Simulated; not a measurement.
# Rb3Mn: a trial structure relaxed, part 2 of 3

Aim: relax Rb3Mn from this start, Ni3Sn (D0_19) type (P6_3/mmc, No. 194), and see where it ends.

DFT PBE, scalar-relativistic, plane waves, PAW. The steps go on from the part before.

## Step 3: Coarse relaxation

input.yaml

```yaml
crystal:
  lattice:
    - [7.3517426882, 0.0, 0.0]
    - [-3.6758713441, 6.3667959301, 0.0]
    - [0.0, 0.0, 5.9009078247]
  atoms:
    - { symbol: Rb, position: [0.833, 0.666, 0.25] }
    - { symbol: Rb, position: [0.167, 0.833, 0.75] }
    - { symbol: Rb, position: [0.334, 0.167, 0.25] }
    - { symbol: Rb, position: [0.167, 0.334, 0.75] }
    - { symbol: Rb, position: [0.833, 0.167, 0.25] }
    - { symbol: Rb, position: [0.666, 0.833, 0.75] }
    - { symbol: Mn, position: [0.3333333333, 0.6666666667, 0.25], spin: 4.77 }
    - { symbol: Mn, position: [0.6666666667, 0.3333333333, 0.75], spin: 4.77 }
basis:
  ecutwfc: 420
kpoints:
  mp_grid: { grid: [3, 3, 4] }
hamiltonian:
  xc: pbe
scf:
  occupations: { method: gaussian, width: 0.1 }
  lower_state_search: "off"
output:
  forces: true
  stress: true
  eigenvalues: true
  populations: true
magnetization:
  spin_polarized: true
relax:
  adjacent_minimum: "off"
  f_tol: 0.04
  max_steps: 70
  cell: { stress_tol: 0.4 }
```

Run with:

```sh
dft run input.yaml --threads 1 --pin off --max-ram 2560MiB --backend cpu --events-out ev --progress --plain --runs-dir out
```

What it wrote:

```text
Warning: RAYON_NUM_THREADS=1 ignored (pool sized by the plan → 1); use --threads N
Engine: dft, aarch64-unknown-linux-gnu
Pseudopotentials: kind: paw
Pseudopotential: Rb, paw, valence charge 9, recommended cutoff 420 eV (normal), Rb.paw
Pseudopotential: Mn, paw, valence charge 15, recommended cutoff 420 eV (normal), Mn.paw
Functional definition: PBE
  parameter kappa = 0.804
  parameter beta = 0.06672455060314922
  exchange = pbe_x(kappa = kappa, mu = beta*pi^2/3)
  correlation = pbe_c(beta = beta)
Crystal: 8 atoms, lattice volume = 276.204 Å³
Basis set: ecut = 420 eV, 5395 PW (Γ), exchange–correlation on 100×100×80 points (8 copies of the dense FFT grid, shifted against one another)
Bands: 57, of which v1, the nominal top of the filled ones, is band 42 counted from 1 (41 counted from 0)
Symmetry: 24 space group operations
Space group: P63/mmc (ITA 194), of the structure as read, at distance tolerance 6.5e-5 Å
Magnetic group: BNS 194.263 (UNI 1493), of the structure as read, at distance tolerance 6.5e-5 Å
k-points: 9 of 36
Non-local potential: Rb, projectors of the file, l = 0: 3, l = 1: 2, l = 2: 2
Non-local potential: Mn, projectors of the file, l = 0: 3, l = 1: 2, l = 2: 3, l = 3: 1
PAW form: soft (Blöchl's): semilocal exchange-correlation on the pseudo side does not see the compensation charge
PAW one-centre angular grid: Rb, 110 points (default); XC on 64 Gauss nodes
PAW one-centre angular grid: Mn, 590 points (default); XC on 64 Gauss nodes
Initial density: superposition of atomic densities (chi_scale 0.1, normalization cell, long waves kept (reshape's long-wave potential 0.01 eV rms))
Starting moments: Σ|m| = 9.54 μB on 2 of 8 sites
Initial wavefunctions: pseudopotential atomic-orbital guess
Functional: x = pbe(κ = 0.804, μ = 0.2195149727645171), c = pbe(β = 0.06672455060314922)
iter 1 solved again at ethr=1.44e-3 eV; its pass at ethr=3.10e-3 eV (dr2=1.21e0 eV) is discarded
SCF iter   1: F=—  HF=-27393.173416 eV  |F-HF|=—  |Δ(HF+E_count)|=         —  Δρ=1.55e-2 (↑1.55e-2 ↓4.31e-3)  dr2=1.26e0  dr2_m=1.34e-1  M=9.086 μB ∫|m|=9.824 μB  β_m=0.30  ethr=1.44e-3  ⟨swp⟩=1.0  Hψ=6082  notcnv=0
Mixer restart at iter 1: flushing history
preconditioner: auto → Kerker (q_TF=auto, 2.237 Å⁻¹)  [metal: Δε(μ)=0.034 eV  Ē_g=10.489 eV  σ=0.100 eV  W_gap=0.19  n_scr=46 (ndim 8)  ℏωp=16.7 eV  f_vac=0.000  D(μ)=8.93/eV (n_scr^D=70)]
spin=Collinear: Kerker preconditioning applied to the charge; magnetization (m = ρ↑ − ρ↓) channel mixes plain (no charge-response kernel on spin).
spin-set hold released at iteration 1 (the charge has settled, or the pull on large starting moments outlasts its swing): the magnetisation degrees of freedom join the quasi-Newton model from the next iteration; the mixer history was flushed
SCF iter   2: F=—  HF=-27393.096814 eV  |F-HF|=—  |Δ(HF+E_count)|=   7.66e-2  Δρ=1.37e-2 (↑6.03e-3 ↓1.37e-2)  dr2=2.36e-1  dr2_m=2.12e-1  M=8.306 μB ∫|m|=9.421 μB  β_m=0.32  ethr=1.44e-3  ⟨swp⟩=2.5  Hψ=1572  notcnv=0
SCF iter   3: F=—  HF=-27393.134323 eV  |F-HF|=—  |Δ(HF+E_count)|=   3.75e-2  Δρ=6.60e-3 (↑6.42e-3 ↓6.60e-3)  dr2=6.64e-2  dr2_m=9.50e-2  M=8.356 μB ∫|m|=9.575 μB  β_m=0.15  ethr=2.81e-4  ⟨swp⟩=2.0  Hψ=1456  notcnv=0  defer=40
SCF iter   4: F=—  HF=-27393.171710 eV  |F-HF|=—  |Δ(HF+E_count)|=   3.74e-2  Δρ=6.07e-3 (↑4.43e-3 ↓6.07e-3)  dr2=4.29e-2  dr2_m=6.30e-2  M=8.162 μB ∫|m|=9.554 μB  β_m=0.22  ethr=7.91e-5  ⟨swp⟩=1.7  Hψ=1139  notcnv=0  defer=41
SCF iter   5: F=—  HF=-27393.212220 eV  |F-HF|=—  |Δ(HF+E_count)|=   4.05e-2  Δρ=2.87e-3 (↑2.87e-3 ↓1.40e-3)  dr2=2.81e-2  dr2_m=8.07e-3  M=8.050 μB ∫|m|=9.651 μB  β_m=0.49  ethr=5.11e-5  ⟨swp⟩=2.2  Hψ=1453  notcnv=0  defer=41
SCF iter   6: F=—  HF=-27393.222704 eV  |F-HF|=—  |Δ(HF+E_count)|=   1.05e-2  Δρ=1.09e-3 (↑3.45e-4 ↓1.09e-3)  dr2=4.05e-3  dr2_m=9.70e-4  M=7.906 μB ∫|m|=9.678 μB  β_m=0.75  ethr=3.35e-5  ⟨swp⟩=2.7  Hψ=1681  notcnv=0  defer=41
SCF iter   7: F=—  HF=-27393.223089 eV  |F-HF|=—  |Δ(HF+E_count)|=   3.85e-4  Δρ=4.07e-4 (↑1.72e-4 ↓4.07e-4)  dr2=1.20e-3  dr2_m=7.11e-5  M=7.904 μB ∫|m|=9.681 μB  β_m=0.87  ethr=4.82e-6  ⟨swp⟩=1.7  Hψ=1073  notcnv=0  defer=41
SCF iter   8: F=—  HF=-27393.223430 eV  |F-HF|=—  |Δ(HF+E_count)|=   3.42e-4  Δρ=6.47e-5 (↑4.82e-5 ↓6.47e-5)  dr2=3.68e-5  dr2_m=3.30e-6  M=7.892 μB ∫|m|=9.693 μB  β_m=0.94  ethr=1.43e-6  ⟨swp⟩=2.6  Hψ=1583  notcnv=0  defer=41
SCF iter   9: F=—  HF=-27393.223301 eV  |F-HF|=—  |Δ(HF+E_count)|=   1.30e-4  Δρ=2.65e-5 (↑2.52e-5 ↓2.65e-5)  dr2=8.13e-6  dr2_m=2.88e-7  M=7.893 μB ∫|m|=9.692 μB  β_m=0.97  ethr=4.38e-8  ⟨swp⟩=2.1  Hψ=1240  notcnv=0  defer=57
SCF iter  10: F=—  HF=-27393.223304 eV  |F-HF|=—  |Δ(HF+E_count)|=   3.60e-6  Δρ=2.56e-5 (↑1.25e-5 ↓2.56e-5)  dr2=3.96e-6  dr2_m=2.16e-7  M=7.894 μB ∫|m|=9.690 μB  β_m=0.98  ethr=9.67e-9  ⟨swp⟩=2.0  Hψ=1143  notcnv=0  defer=57
SCF iter  11: F=—  HF=-27393.223305 eV  |F-HF|=—  |Δ(HF+E_count)|=   2.07e-7  Δρ=8.01e-6 (↑2.71e-6 ↓8.01e-6)  dr2=3.49e-7  dr2_m=2.49e-8  M=7.894 μB ∫|m|=9.689 μB  β_m=0.99  ethr=4.71e-9  ⟨swp⟩=2.0  Hψ=1142  notcnv=0  defer=57
SCF iter  12: F=-27393.223305 eV  HF=-27393.223305 eV  |F-HF|=4.48e-9  |Δ(HF+E_count)|=   3.02e-8  Δρ=2.26e-6 (↑7.46e-7 ↓2.26e-6)  dr2=2.50e-8  dr2_m=2.89e-9  M=7.894 μB ∫|m|=9.689 μB  ethr=1.19e-10  ⟨swp⟩=9.2  Hψ=3953  notcnv=0
SCF 1 converged in 12 iterations: F = -27393.223305 eV  dr2 = 2.50e-8
relax step   1: F+E_penalty+E_count = -27393.22330455 eV  Δ(F+E_penalty+E_count) = +0.000e0 eV  max|allowed force component| = 4.247e-1 eV/Å  Δτ_max = 0.0000 Å  P = +6.839 GPa  Ω = 276.204 Å³  (12 SCF iters, dr2 threshold 1.00e-7 eV, accepted)
[... from here on, the SCF cycles and remarks between the steps are left out ...]
relax step   2: F+E_penalty+E_count = -27394.67811060 eV  Δ(F+E_penalty+E_count) = -1.455e0 eV  max|allowed force component| = 1.754e-1 eV/Å  Δτ_max = 0.0615 Å  P = +4.320 GPa  Ω = 315.376 Å³  energy of the carried Pulay correction = -2.027e-3 eV  (12 SCF iters, dr2 threshold 8.00e-7 eV, accepted)
relax step   3: F+E_penalty+E_count = -27395.62047806 eV  Δ(F+E_penalty+E_count) = -9.424e-1 eV  max|allowed force component| = 9.367e-2 eV/Å  Δτ_max = 0.0234 Å  P = +2.303 GPa  Ω = 360.901 Å³  energy of the carried Pulay correction = -4.073e-3 eV  (11 SCF iters, dr2 threshold 8.00e-7 eV, accepted)
relax step   4: F+E_penalty+E_count = -27396.07741981 eV  Δ(F+E_penalty+E_count) = -4.569e-1 eV  max|allowed force component| = 2.298e-2 eV/Å  Δτ_max = 0.0255 Å  P = +0.765 GPa  Ω = 408.703 Å³  energy of the carried Pulay correction = -5.934e-3 eV  (8 SCF iters, dr2 threshold 8.00e-7 eV, accepted)
relax step   5: F+E_penalty+E_count = -27396.14339317 eV  Δ(F+E_penalty+E_count) = -6.597e-2 eV  max|allowed force component| = 5.575e-3 eV/Å  Δτ_max = 0.0099 Å  P = -0.038 GPa  Ω = 437.585 Å³  energy of the carried Pulay correction = -6.941e-3 eV  (7 SCF iters, dr2 threshold 8.00e-7 eV, accepted)
relax step   6: F+E_penalty+E_count = -27396.30377693 eV  Δ(F+E_penalty+E_count) = -1.604e-1 eV  max|allowed force component| = 5.796e-3 eV/Å  Δτ_max = 0.0000 Å  P = +0.590 GPa  Ω = 437.585 Å³  stress off target by 6.28e-1 GPa  SCF on the basis re-selected at this cell (its energy is not comparable with the rows above)  (9 SCF iters)
relax step   7: F+E_penalty+E_count = -27396.36599622 eV  Δ(F+E_penalty+E_count) = -6.222e-2 eV  max|allowed force component| = 1.325e-3 eV/Å  Δτ_max = 0.0054 Å  P = +0.278 GPa  Ω = 460.709 Å³  energy of the carried Pulay correction = -9.428e-4 eV  (7 SCF iters, dr2 threshold 8.00e-7 eV, accepted)
relax step   8: F+E_penalty+E_count = -27396.38760670 eV  Δ(F+E_penalty+E_count) = -2.161e-2 eV  max|allowed force component| = 1.376e-3 eV/Å  Δτ_max = 0.0045 Å  P = +0.033 GPa  Ω = 483.816 Å³  energy of the carried Pulay correction = -2.296e-3 eV  (10 SCF iters, accepted)
relax step   9: F+E_penalty+E_count = -27396.38901753 eV  Δ(F+E_penalty+E_count) = -1.411e-3 eV  max|allowed force component| = 1.384e-3 eV/Å  Δτ_max = 0.0000 Å  P = +0.027 GPa  Ω = 483.816 Å³  stress off target by 4.63e-2 GPa  SCF on the basis re-selected at this cell (its energy is not comparable with the rows above)  (6 SCF iters)
basis re-selected at this cell: Δ(F+E_penalty+E_count) = -1.411e-3 eV, ΔP = -0.006 GPa vs the last step (what re-selecting the basis moved, of the pressure what is left beyond the Pulay correction that the steps carried, after the strain that the cell walked since its last selection, with what the two solves' SCF thresholds leave and, on support functions, any second-order correction that the steps lacked; it is no measure of the basis error at this ecutwfc). This SCF's stress stands 4.63e-2 GPa from its target on what of the cell is left free (relax.cell.stress_tol is 4.00e-1 GPa) and its largest allowed force component is 1.38e-3 eV/Å (relax.f_tol is 4.00e-2 eV/Å): within both
SCF converged after 6 iterations
Magnetization: 9.1132 μB (46.5566 up, 37.4434 down)
Absolute magnetization: 10.0805 μB (∫|ρ↑−ρ↓|, with the PAW one-centre terms)
Spin contamination: 0.4789 ħ² per cell (⟨S²⟩ above its minimum at these occupations)
Per-site moments (μB) at R_I (Å): [(-0.029641013201510434, 1.7265053120147553), (-0.02964101320151509, 1.7265053120147544), (-0.02964101320151496, 1.7265053120147553), (-0.029641013201513557, 1.7265053120147544), (-0.02964101320151447, 1.7265053120147553), (-0.029641013201515107, 1.7265053120147549), (4.763966987016702, 1.7535524846352317), (4.763966987016702, 1.7535524846352317)]
Free energy (F): -27396.389018 eV
Harris-Foulkes:  -27396.389018 eV  (|F-HF|=4.00e-11)
Internal energy: -27396.340502 eV  (E = F + TS)
E sigma→0 (E₀):  -27396.364760 eV
Entropy (-TS):   -0.048516 eV (-6.065 meV/atom)
Fermi energy:    3.359179 eV
--- Per-component energies (eV) ---
  E_band       = -1474.495824
  E_kinetic    = 1735.919637
  E_local      = -10372.754148  (includes V_loc(G=0)·N_el)
  E_nonlocal   = 1549.863751
  E_hartree    = 3771.209886
  E_xc         = -993.550891
  E_vxc        = -1089.261564  (∫ρ·V_xc dr)
  E_paw        = -18322.160643  (= ΣΔE_a)
  E_vpaw       = -840.681761  (= ΣTr[D̂ρ^β])
  E_aug_tail   = -0.000025  (compensation charges beyond the density's cutoff)
  E_ewald      = -4764.868069
  E_smearing   = -0.048516  (= −TS)
  E_closure    = 0.000000  (closes the sum)
  Σ components = -27396.389018   (vs F -27396.389018, Δ=0.00e0)
--- Forces (eV/Å), atoms counted from 1 ---
  atom   1  Rb     0.00000000    -0.00138393     0.00000000
  atom   2  Rb     0.00119852    -0.00069196    -0.00000000
  atom   3  Rb     0.00119852     0.00069196     0.00000000
  atom   4  Rb    -0.00000000     0.00138393    -0.00000000
  atom   5  Rb    -0.00119852     0.00069196     0.00000000
  atom   6  Rb    -0.00119852    -0.00069196    -0.00000000
  atom   7  Mn     0.00000000     0.00000000     0.00000000
  atom   8  Mn    -0.00000000    -0.00000000    -0.00000000
  max |Σ_I F_I| component: 3.76e-18 eV/Å
--- Stress (GPa, compression-positive) ---
        0.046289       0.000000      -0.000000
        0.000000       0.046289       0.000000
       -0.000000       0.000000      -0.010502
  P = ⅓ Tr σ = 0.0274 GPa (0.274 kbar)
--- Band table (eV; the first three rows and the last of 18) ---
  k-point 0 ↑: bands = ["-79.1397", "-79.1397", "-47.8959", "-47.8959", "-47.8959", "-47.8959", "-47.8590", "-47.8590", "-25.2604", "-25.2457", "-25.2428", "-25.2428", "-25.2356", "-25.2356", "-9.5500", "-9.4931", "-9.4594", "-9.4060", "-9.4060", "-9.3994", "-9.3994", "-9.3741", "-9.3741", "-9.3063", "-9.2817", "-9.2817", "-9.2678", "-9.2678", "-9.2622", "-9.2490", "-9.2490", "-9.2248", "-0.2192", "-0.2192", "-0.2168", "-0.2168", "-0.2135", "-0.2019", "-0.1786", "-0.1786", "-0.1618", "-0.1618", "0.0848", "0.9456", "3.2037", "3.4838", "3.4838", "3.5914", "3.5914", "3.8071", "4.2852", "4.5436", "4.9401", "5.5178", "5.5178", "5.6245", "5.6245"]
[... 3 lines left out ...]
--- Relaxed structure (7 steps of the walk, 7 accepted, 2 SCFs on fresh bases) ---
  F+E_penalty+E_count = -27396.38901753 eV   max|allowed force component| = 1.384e-3 eV/Å   (the final SCF, on the basis selected at the relaxed cell)
  cell:  # Å, volume = 483.8155 Å³
    - [8.936878102305643, 7.17285843735054e-34, -7.247132075275286e-35]
    - [-4.468439051152822, 7.7395634671215525, 4.7241152539648316e-17]
    - [-5.816941667199222e-35, 4.3784297428453264e-17, 6.994835427682824]
  atoms:
    - { symbol: Rb, position: [0.8227788785282956, 0.6455577570565912, 0.25] }
    - { symbol: Rb, position: [0.17722112147170435, 0.8227788785282955, 0.7500000000000001] }
    - { symbol: Rb, position: [0.35444224294340887, 0.17722112147170443, 0.25] }
    - { symbol: Rb, position: [0.17722112147170443, 0.35444224294340887, 0.7500000000000001] }
    - { symbol: Rb, position: [0.8227788785282957, 0.17722112147170443, 0.25] }
    - { symbol: Rb, position: [0.6455577570565912, 0.8227788785282955, 0.7500000000000001] }
    - { symbol: Mn, position: [0.33333333333333326, 0.6666666666666666, 0.25] }
    - { symbol: Mn, position: [0.6666666666666669, 0.33333333333333326, 0.7500000000000001] }
--- Löwdin populations: 8 sites ---
  site symbol       q [e]    m [muB]
     0     Rb      8.9115    -0.0657
     1     Rb      8.9115    -0.0657
     2     Rb      8.9115    -0.0657
     3     Rb      8.9115    -0.0657
     4     Rb      8.9115    -0.0657
     5     Rb      8.9115    -0.0657
     6     Mn     14.9537     4.7643
     7     Mn     14.9537     4.7643
  spilling = 0.007426 (of n_electrons = 84.000000)
```

It took 3.8 min on 1 thread of Arm Neoverse V2, shared host; peak memory 0.87 GiB.

Relaxation path:

```
step  energy from step 1 (eV/cell)  largest force component (eV/Å)  pressure (GPa)  volume (Å³)
   1                        0.0000                          0.4247            6.84       276.20
   2                       -1.4548                          0.1754            4.32       315.38
   3                       -2.3972                          0.0937            2.30       360.90
   4                       -2.8541                          0.0230            0.77       408.70
   5                       -2.9201                          0.0056           -0.04       437.58
   6                       -3.0805                          0.0058            0.59       437.58
   7                       -3.1427                          0.0013            0.28       460.71
   8                       -3.1643                          0.0014            0.03       483.82
   9                       -3.1657                          0.0014            0.03       483.82
```

Step 1 is the start. Steps 6, 9 each repeat the geometry before them on a plane-wave basis chosen anew, so the energy can jump there without any move.

|  | before | after | change |
| --- | --- | --- | --- |
| a (Å) | 7.352 | 8.937 | +21.6 % |
| b (Å) | 7.352 | 8.937 | +21.6 % |
| c (Å) | 5.901 | 6.995 | +18.5 % |
| volume (Å³/atom) | 34.53 | 60.48 | +75.2 % |
| shortest distance (Å) | 3.632 | 4.185 | +15.2 % |
| space group (0.01 Å) | P6_3/mmc | P6_3/mmc | same |

The run keeps the 24 symmetry operations of the start, so it could not have lowered the symmetry.

Site by site:

| atom | moment in the atom's sphere (μB) | Löwdin electrons |
| --- | --- | --- |
| Rb1 | -0.03 | 8.91 |
| Rb2 | -0.03 | 8.91 |
| Rb3 | -0.03 | 8.91 |
| Rb4 | -0.03 | 8.91 |
| Rb5 | -0.03 | 8.91 |
| Rb6 | -0.03 | 8.91 |
| Mn7 | 4.76 | 14.95 |
| Mn8 | 4.76 | 14.95 |

The Löwdin counts miss 0.62 of the 84 electrons, which the atomic orbitals do not span, so they are no charges.

(Continued in part 3 of 3.)
